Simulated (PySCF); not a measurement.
# C4H5BCl2: the cost of one run

Programs: PySCF 2.14.0, with density-fitted response routines of our own. Each step states its level of theory. These are calculated values for one molecule in the gas phase, unless marked as measured. Atoms are numbered from 0 throughout.

## 1. The molecule as given

12 atoms, charge 0, multiplicity 1; geometry from: GFN2-xTB. The atoms were then displaced at random by about 0.01 Å, so the start is not that level's minimum.

Bonds of the start (Å): C0–C1 1.50, C1–C2 1.43, C2–C3 1.26, C3–B4 1.46, B4–Cl5 1.74, B4–Cl6 1.73, C0–H7 1.10, C0–H8 1.08, C0–H9 1.10, C1–H10 1.09, C1–H11 1.10.

## 2. Relaxing the molecule at PBE0-D3(BJ)/def2-SVP

What the job is given:

```
{"job": {"xc": "PBE0", "basis": "def2-SVP", "d3": "d3bj", "grid": 1, "shake": 0.01, "kind": "geom"}, "charge": 0, "multiplicity": 1}
C     -1.983450     0.323690     0.113300
C     -1.045620    -0.811990     0.376270
C      0.315280    -0.398830     0.227560
C      1.512880    -0.023130     0.107890
B      2.900010     0.416190    -0.051820
Cl     3.267570     2.095190    -0.292170
Cl     4.203390    -0.723080     0.031090
H     -1.806470     1.171530     0.798380
H     -1.873380     0.729540    -0.883390
H     -3.034450     0.011610     0.235200
H     -1.240460    -1.633190    -0.308060
H     -1.175620    -1.185800     1.401430
```

Launch:

```
> OMP_NUM_THREADS=1 python probes_run.py task.json out
```

The driver reads the jobs from task.json and runs them one after another.

**Question.** How long does this first job take on 1 thread of Arm Neoverse N1, shared host, and how much memory does it need?

About 83 s, with a peak of 0.54 GiB.
